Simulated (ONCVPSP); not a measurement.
# Arsenic: generating and testing an ONCV potential

Aim: build the potential from the settings below, then test how well it stands in for the atom: other configurations, scattering, ghost states and the plane-wave cutoff that it needs.

Program: ONCVPSP 4.0.1. Reference atom: PBE, scalar-relativistic, spherical and spin-unpolarised. All values are calculated.

**1. The design**

Typed settings, in words:

* element: arsenic (As, Z = 33)
* type: optimised norm-conserving Vanderbilt (ONCV)
* frozen core: [Ne]
* valence charge: 23
* reference configuration: 3s2 3p6 3d10 4s2 4p3
* partial waves: 3s+4s: rc 1.05 bohr, ncon 4, nbas 8, qcut 14.9 1/bohr, 3 projectors, debl 4 Ha; 3p+4p: rc 1.15 bohr, ncon 4, nbas 8, qcut 12.6 1/bohr, 2 projectors; 3d: rc 0.80 bohr, ncon 3, nbas 8, qcut 16.9 1/bohr, 2 projectors, debl 0.7 Ha
* local potential: polynomial inside 0.70 bohr (lpopt 5, dvloc0 -1 Ha)
* core correction: Teter function, fcfact 4.75, rcfact 1.25

**2. Generating the potential**

Input file As.dat:

```
# ATOM AND REFERENCE CONFIGURATION
# atsym  z   nc   nv     iexc    psfile
  As 33.00    3    5        4      upf
#
#   n    l    f
    1    0    2.00
    2    0    2.00
    2    1    6.00
    3    0    2.00
    3    1    6.00
    3    2   10.00
    4    0    2.00
    4    1    3.00
#
# PSEUDOPOTENTIAL AND OPTIMIZATION
# lmax
    2
#
#   l,   rc,      ep,       ncon, nbas, qcut
    0    1.05    0.00    4    8   14.90
    1    1.15    0.00    4    8   12.60
    2    0.80    0.00    3    8   16.90
#
# LOCAL POTENTIAL
# lloc, lpopt,  rc(5),   dvloc0
    4    5    0.70   -1.00
#
# VANDERBILT-KLEINMAN-BYLANDER PROJECTORs
# l, nproj, debl
    0    3    4.00
    1    2    2.20
    2    2    0.70
#
# MODEL CORE CHARGE
# icmod, fcfact, rcfact
    3    4.75    1.25
#
# LOG DERIVATIVE ANALYSIS
# epsh1, epsh2, depsh
   -8.00    5.00    0.04
#
# OUTPUT GRID
# rlmax, drl
    6.00    0.01
#
# TEST CONFIGURATIONS
# ncnf
    4
# nvcnf
#   n    l    f
    5
    3    0    2.00
    3    1    6.00
    3    2   10.00
    4    0    2.00
    4    1    2.00
#
    5
    3    0    2.00
    3    1    6.00
    3    2   10.00
    4    0    2.00
    4    1    1.00
#
    5
    3    0    2.00
    3    1    6.00
    3    2   10.00
    4    0    2.00
    4    1    0.00
#
    5
    3    0    2.00
    3    1    6.00
    3    2    9.00
    4    0    2.00
    4    1    3.00
#
```

Command:

```console
$ oncvpsp.x < As.dat > As.out
```

What the program wrote to As.out (without the consistency checks and plot data):

```text
ONCVPSP  (Optimized Norm-Conservinng Vanderbilt PSeudopotential)
scalar-relativistic version 4.0.1

#   n    l    f        energy (Ha)
    1    0    2.00    -4.3068475E+02
    2    0    2.00    -5.4637418E+01
    2    1    6.00    -4.7908348E+01
    3    0    2.00    -6.9936029E+00
    3    1    6.00    -4.9125576E+00
    3    2   10.00    -1.4936966E+00
    4    0    2.00    -5.3265325E-01
    4    1    3.00    -1.9091332E-01

Reference configufation results
  iterations    23
  all-electron total energy (Ha)   -2.26080651D+03

Begin loop to  construct optimized pseudo wave functions
and semi-local pseudopoentials for all angular momenta

   Wellstate for l =  0  n =  6
     eigenvalue =   3.4673
     asymptotic potential =   3.9673
     half-point radius =  2.8389

Calculating optimized projector #   1

 for l=   0

    Fraction of norm inside rc  0.962618
    Optimizing pswf for qcut=  14.89 a_B^-1,  ecut= 110.92 Ha
    Residual kinetic energy error=  3.02D-08 Ha

    Energy error per electron        Cutoff
         Ha          eV             Ha
         0.01000     0.27211       48.46
         0.00100     0.02721       64.43
         0.00010     0.00272       77.23
         0.00001     0.00027       87.74

Calculating optimized projector #   2

 for l=   0

    Fraction of norm inside rc  0.072044
    Optimizing pswf for qcut=  14.89 a_B^-1,  ecut= 110.92 Ha
    Residual kinetic energy error=  2.28D-08 Ha

    Energy error per electron        Cutoff
         Ha          eV             Ha
         0.01000     0.27211       38.26
         0.00100     0.02721       59.56
         0.00010     0.00272       75.36
         0.00001     0.00027       87.90

Calculating optimized projector #   3

 for l=   0

    Fraction of norm inside rc  0.048407
    Optimizing pswf for qcut=  14.89 a_B^-1,  ecut= 110.92 Ha
    Residual kinetic energy error=  5.82D-08 Ha

    Energy error per electron        Cutoff
         Ha          eV             Ha
         0.01000     0.27211       39.11
         0.00100     0.02721       61.52
         0.00010     0.00272       77.78
         0.00001     0.00027       90.73

Calculating optimized projector #   1

 for l=   1

    Fraction of norm inside rc  0.966731
    Optimizing pswf for qcut=  12.60 a_B^-1,  ecut=  79.37 Ha
    Residual kinetic energy error=  8.76D-07 Ha

    Energy error per electron        Cutoff
         Ha          eV             Ha
         0.01000     0.27211       47.01
         0.00100     0.02721       57.59
         0.00010     0.00272       66.06
         0.00001     0.00027       72.74

Calculating optimized projector #   2

 for l=   1

    Fraction of norm inside rc  0.045964
    Optimizing pswf for qcut=  12.60 a_B^-1,  ecut=  79.37 Ha
    Residual kinetic energy error=  2.86D-07 Ha

    Energy error per electron        Cutoff
         Ha          eV             Ha
         0.01000     0.27211       35.30
         0.00100     0.02721       48.49
         0.00010     0.00272       59.71
         0.00001     0.00027       68.33

WARNING wellstate: negative energy specified for n= 4 l=  2
WARNING scattering state with energy  0.25000000
WARNING will be used for the first projector

   Wellstate for l =  2  n =  4
     eigenvalue =   0.2500
     asymptotic potential =   0.7500
     half-point radius =  6.2100

Calculating optimized projector #   1

 for l=   2

    Fraction of norm inside rc  0.710642
    Optimizing pswf for qcut=  16.89 a_B^-1,  ecut= 142.69 Ha
    Residual kinetic energy error=  9.01D-05 Ha

    Energy error per electron        Cutoff
         Ha          eV             Ha
         0.01000     0.27211      109.79
         0.00100     0.02721      126.38
         0.00010     0.00272      142.56
         0.00001     0.00027      511.46

Calculating optimized projector #   2

 for l=   2

    Fraction of norm inside rc  0.015285
    Optimizing pswf for qcut=  16.89 a_B^-1,  ecut= 142.69 Ha
    Residual kinetic energy error=  4.44D-06 Ha

    Energy error per electron        Cutoff
         Ha          eV             Ha
         0.01000     0.27211       76.64
         0.00100     0.02721      102.79
         0.00010     0.00272      122.62
         0.00001     0.00027      137.85

Construct Vanderbilt / Kleinmman-Bylander projectors

B matrix Hermiticity error, ll=   0
   1   2    1.3128E-03
   1   3    1.5709E-03
   2   3   -2.3362E-04

  Orthonormal projector coefficients  3.4936E+01  8.4039E+00  9.4761E-01

B matrix Hermiticity error, ll=   1
   1   2    6.4686E-04

  Orthonormal projector coefficients -6.6428E+00  6.2072E+00

B matrix Hermiticity error, ll=   2
   1   2    1.5449E-04

  Orthonormal projector coefficients -1.8152E+01 -5.2340E+00

Model core correction analysis
  based on d2Exc/dn_idn_j

d2excae - all-electron derivatives

   -4.789461D-02   -4.498544D-02   -3.667713D-02   -3.087581D-03
   -1.536763D-03
   -4.498557D-02   -4.389239D-02   -3.629966D-02   -3.513911D-03
   -1.737064D-03
   -3.667743D-02   -3.629983D-02   -3.593891D-02   -5.796840D-03
   -2.811461D-03
   -3.087456D-03   -3.513734D-03   -5.796507D-03   -3.124703D-02
   -2.436467D-02
   -1.536754D-03   -1.737038D-03   -2.811369D-03   -2.436428D-02
   -2.496708D-02

d2excps - pseudofunction derivatives with no core correction

   -5.268251D-02   -4.542672D-02   -4.056913D-02   -3.805760D-03
   -1.728336D-03
   -4.542730D-02   -4.394869D-02   -4.028873D-02   -3.569938D-03
   -1.764883D-03
   -4.056982D-02   -4.028881D-02   -3.847411D-02   -6.009674D-03
   -2.984423D-03
   -3.805264D-03   -3.569757D-03   -6.009345D-03   -3.131449D-02
   -2.437759D-02
   -1.728361D-03   -1.764855D-03   -2.984336D-03   -2.437720D-02
   -2.497067D-02

rms 2nd derivative error    1.930129E-03

rmatch, rhocmatch    0.2914  150.8970

Teter function model core charge with specified parameters

d2excps - pseudofunction derivatives with core correction

   -4.397090D-02   -4.272073D-02   -3.929963D-02   -2.962988D-03
   -1.545364D-03
   -4.272070D-02   -4.272161D-02   -3.956165D-02   -3.303102D-03
   -1.680360D-03
   -3.929967D-02   -3.956171D-02   -3.794184D-02   -5.882410D-03
   -2.934133D-03
   -2.962848D-03   -3.302915D-03   -5.882083D-03   -3.123356D-02
   -2.435993D-02
   -1.545347D-03   -1.680330D-03   -2.934046D-03   -2.435954D-02
   -2.496509D-02

rms 2nd derivative error    1.627785E-03

Pseudoatom total energy -329.399001

Diagnostic tests using Vanderbilt-Kleinman-Bylander pseudopotentials
  1 or more projectors used as specified by nproj input data

   l    rcore       rmatch      e in        delta e   norm test  slope test

   0   1.0546106   1.0866308  -6.9936029   0.0000241   1.0003547   1.0003240
   0   1.0546106   1.0866308  -0.5326533   0.0000217   1.0000792   1.0000551
   0   1.0546106   1.0866308   3.4673468   0.0002823   1.0004687   1.0004687

   1   1.1536175   1.1886438  -4.9125576  -0.0001972   1.0004217   1.0003836
   1   1.1536175   1.1886438  -0.1909133   0.0000010   0.9999998   1.0000640

   2   0.8009124   0.8252298  -1.4936966  -0.0002874   1.0002228   1.0001297
   2   0.8009124   0.8252298   0.2500000  -0.0001247   1.0004487   1.0004487

 Testing for bound ghosts
   n   l    E NL Schr. Eq   E Basis Diag.   E Cutoff

   1   0       -6.993579       -6.993578    315.48
   2   0       -0.532632       -0.408995    315.48

   2   1       -4.912755       -4.912753    229.00
   3   1       -0.190912       -0.019556    229.00

   3   2       -1.493984       -1.485349    537.03

 Testing for highly-localized positive-energy ghosts
       l    <radius>/rc     E Basis Diag.   E Cutoff

Test configuration 0

   n   l     f        eae           eps        diff
   1   0  2.0000 -430.68474654
   2   0  2.0000  -54.63741766
   2   1  6.0000  -47.90834793
   3   0  2.0000   -6.99360286   -6.99357880    2.41D-05
   3   1  6.0000   -4.91255763   -4.91275487   -1.97D-04
   3   2 10.0000   -1.49369658   -1.49398402   -2.87D-04
   4   0  2.0000   -0.53265325   -0.53263160    2.17D-05
   4   1  3.0000   -0.19091332   -0.19091227    1.05D-06

    Total energies and differences
      AE_ref= -2.26080651D+03  AE_tst= -2.26080651D+03  dif=  0.00D+00
      PS_ref= -3.29399001D+02  PS_tst= -3.29399001D+02  dif= -2.27D-13
      PSP excitation error=  2.27D-13

Test configuration 1

   n   l     f        eae           eps        diff
   1   0  2.0000 -431.04793338
   2   0  2.0000  -54.99773572
   2   1  6.0000  -48.26903610
   3   0  2.0000   -7.35274464   -7.35270542    3.92D-05
   3   1  6.0000   -5.27167127   -5.27181182   -1.41D-04
   3   2 10.0000   -1.85213267   -1.85243741   -3.05D-04
   4   0  2.0000   -0.85830378   -0.85828124    2.25D-05
   4   1  2.0000   -0.49022998   -0.49022604    3.94D-06

    Total energies and differences
      AE_ref= -2.26080651D+03  AE_tst= -2.26047028D+03  dif=  3.36D-01
      PS_ref= -3.29399001D+02  PS_tst= -3.29062727D+02  dif=  3.36D-01
      PSP excitation error= -4.58D-05

Test configuration 2

   n   l     f        eae           eps        diff
   1   0  2.0000 -431.48242963
   2   0  2.0000  -55.42607330
   2   1  6.0000  -48.69813149
   3   0  2.0000   -7.77848885   -7.77847747    1.14D-05
   3   1  6.0000   -5.69728781   -5.69733258   -4.48D-05
   3   2 10.0000   -2.27619489   -2.27654829   -3.53D-04
   4   0  2.0000   -1.22918273   -1.22915846    2.43D-05
   4   1  1.0000   -0.83306953   -0.83305502    1.45D-05

    Total energies and differences
      AE_ref= -2.26080651D+03  AE_tst= -2.25981179D+03  dif=  9.95D-01
      PS_ref= -3.29399001D+02  PS_tst= -3.28404151D+02  dif=  9.95D-01
      PSP excitation error= -1.34D-04

Test configuration 3

   n   l     f        eae           eps        diff
   1   0  2.0000 -431.97662462
   2   0  2.0000  -55.91023323
   2   1  6.0000  -49.18349980
   3   0  2.0000   -8.25834629   -8.25842153   -7.52D-05
   3   1  6.0000   -6.17686237   -6.17677228    9.01D-05
   3   2 10.0000   -2.75313011   -2.75349502   -3.65D-04
   4   0  2.0000   -1.63281311   -1.63278727    2.58D-05

    Total energies and differences
      AE_ref= -2.26080651D+03  AE_tst= -2.25879371D+03  dif=  2.01D+00
      PS_ref= -3.29399001D+02  PS_tst= -3.27385146D+02  dif=  2.01D+00
      PSP excitation error= -1.06D-03

Test configuration 4

   n   l     f        eae           eps        diff
   1   0  2.0000 -431.54171459
   2   0  2.0000  -55.54168771
   2   1  6.0000  -48.80894254
   3   0  2.0000   -7.79203305   -7.79622558   -4.19D-03
   3   1  6.0000   -5.70204567   -5.70169807    3.48D-04
   3   2  9.0000   -2.26515239   -2.26091223    4.24D-03
   4   0  2.0000   -0.96122768   -0.96146426   -2.37D-04
   4   1  3.0000   -0.55929211   -0.55928889    3.22D-06

    Total energies and differences
      AE_ref= -2.26080651D+03  AE_tst= -2.25893856D+03  dif=  1.87D+00
      PS_ref= -3.29399001D+02  PS_tst= -3.27532374D+02  dif=  1.87D+00
      PSP excitation error=  1.32D-03
```

Run time: 8.2 s. Hardware: 1 thread of AMD EPYC 7R43, shared host.

The projector energies used in the d channel were -1.494, 0.250 Ha; the program set a typed value aside.

All-electron and pseudo partial waves u(r) = r·R(r), from the program's wave files:

```csv
r (bohr),3d AE,3d PS
0.057,0.0541,0.0111
0.115,0.2523,0.0834
0.172,0.5120,0.2467
0.230,0.7628,0.4964
0.288,0.9605,0.7837
0.345,1.0940,1.0409
0.402,1.1712,1.2234
0.460,1.2018,1.3108
0.518,1.1956,1.3080
0.575,1.1643,1.2474
0.632,1.1163,1.1617
0.690,1.0569,1.0727
0.747,0.9929,0.9949
0.805,0.9253,0.9251
0.862,0.8588,0.8586
0.920,0.7926,0.7925
0.977,0.7302,0.7300
1.035,0.6698,0.6696
1.092,0.6140,0.6138
1.150,0.5609,0.5608
1.208,0.5117,0.5116
1.265,0.4670,0.4669
1.322,0.4258,0.4257
1.380,0.3873,0.3871
1.438,0.3520,0.3519
1.495,0.3203,0.3202
```

Densities times 4π (e/bohr³); a dash where the program caps the true core:

```csv
r (bohr),pseudo valence,true core,model core
0.057,27.56,–,662.9
0.172,71.08,–,348.6
0.288,147.2,162.3,86.14
0.402,166.9,15.48,7.777
0.518,119.7,1.297,0.04114
0.632,67.41,0.1108,0.0121
0.747,34.88,0.009263,0.0001658
0.862,18.1,0.0007835,0.0001875
0.977,9.674,6.682e-05,7.034e-05
1.092,5.545,5.843e-06,1.768e-07
1.208,3.465,5.151e-07,0
1.322,2.394,6.138e-08,0
1.438,1.776,0,0
```

**3. The configuration tests of the same run**

Excitation and ionisation energies from 3s2 3p6 3d10 4s2 4p3, with the error of the potential.

```csv
valence configuration,charge,ΔE all-electron (eV),error AE − PS (meV)
3s2 3p6 3d10 4s2 4p2,+1,9.149,-1.2
3s2 3p6 3d10 4s2 4p1,+2,27.068,-3.6
3s2 3p6 3d10 4s2 4p0,+3,54.771,-29
3s2 3p6 3d9 4s2 4p3,+1,50.829,+36
```

**4. Scattering by logarithmic derivatives**

Taken from the files of the generation run. The phase is arctan(r·R′/R) of the radial function R, unwrapped, with energies in Ha. A pole is an energy at which the radial function vanishes at the test radius. The pseudo phase is shifted by a multiple of π to meet the all-electron one at the reference energy. Levels narrower than the energy grid can be missing from the poles. The last column is the largest difference on the grid between −0.5 and +0.5 Ha.

| channel | radius (bohr) | reference (Ha) | poles AE | poles PS | window around the reference with phases within 0.05 rad (Ha) | largest difference near zero (rad) |
| --- | --- | --- | --- | --- | --- | --- |
| s | 1.07 | -0.53 | -6.25 | -6.25 | the whole range | 0.000 |
| p | 1.17 | -0.19 | -4.41 | -4.41 | the whole range | 0.000 |
| d | 0.81 | -1.49 | 1.71 | 1.71 | the whole range | 0.000 |

Phases (rad) along the scan:

```csv
E (Ha),d AE,d PS,p AE,p PS
-7.96,1.009,1.009,1.188,1.188
-7.24,0.943,0.943,1.115,1.115
-6.52,0.855,0.855,0.959,0.959
-5.80,0.730,0.730,0.373,0.373
-5.08,0.545,0.545,-1.174,-1.174
-4.36,0.268,0.268,-1.586,-1.586
-3.64,-0.117,-0.117,-1.729,-1.729
-2.92,-0.538,-0.539,-1.820,-1.820
-2.20,-0.881,-0.881,-1.901,-1.901
-1.48,-1.117,-1.117,-1.991,-1.991
-0.76,-1.278,-1.278,-2.107,-2.107
-0.04,-1.391,-1.391,-2.277,-2.277
0.68,-1.476,-1.476,-2.551,-2.551
1.40,-1.545,-1.545,-2.987,-2.987
2.12,-1.603,-1.603,-3.513,-3.512
2.84,-1.655,-1.655,-3.918,-3.918
3.56,-1.704,-1.703,-4.166,-4.166
4.28,-1.752,-1.752,-4.318,-4.318
5.00,-1.802,-1.802,-4.418,-4.418
```

**5. Plane-wave cutoff and ghosts**

Read off the output, the cutoffs (Ha) at which the residual kinetic energy of the hardest occupied pseudo-wave falls to 1 and 0.1 mHa per electron: 126 Ha and 143 Ha.

The program's own ghost test: no bound ghost flagged; no localised positive-energy state flagged.

Cutoff (Ha) at which the first wave of each channel reaches a given error (Ha per electron):

```csv
error,s,p,d
1.0e-02,48.5,47.0,109.8
3.2e-03,57.0,52.6,118.5
1.0e-03,64.4,57.6,126.4
3.2e-04,71.1,62.1,133.3
1.0e-04,77.2,66.1,142.6
3.2e-05,82.6,69.3,302.7
1.0e-05,87.7,72.7,511.5
```

**6. Outcome**

| quantity | value |
| --- | --- |
| cutoffs for 1 and 0.1 mHa per electron, occupied waves | 126 Ha and 143 Ha |
| bound ghosts | none found |
| GHOST(+) flags | none at low energy |
| largest test error (AE − PS) | +36 meV, for 3s2 3p6 3d9 4s2 4p3 |
| largest phase difference near zero energy, channels read | 0.000 rad |
| rms error of d²Exc/dn², without and with the model core | 1.93 and 1.63 mHa |
| projector energies reset by the program | d: -1.494, 0.250 Ha |

In words: By total energies transferability is fair: the largest error is 36 meV on 50.8 eV, for 3s2 3p6 3d9 4s2 4p3. That test lies far up in energy; among those under 40 eV, nearer to bonding, the largest error is 3.6 meV. It counts as very hard, with 126 Ha needed at the looser tolerance. At the looser tolerance the 3d wave is the slowest; 3s needs 64 Ha. It is free of bound ghosts as far as tested. Near zero energy the phases of the channels with partial waves agree within 0.001 rad.
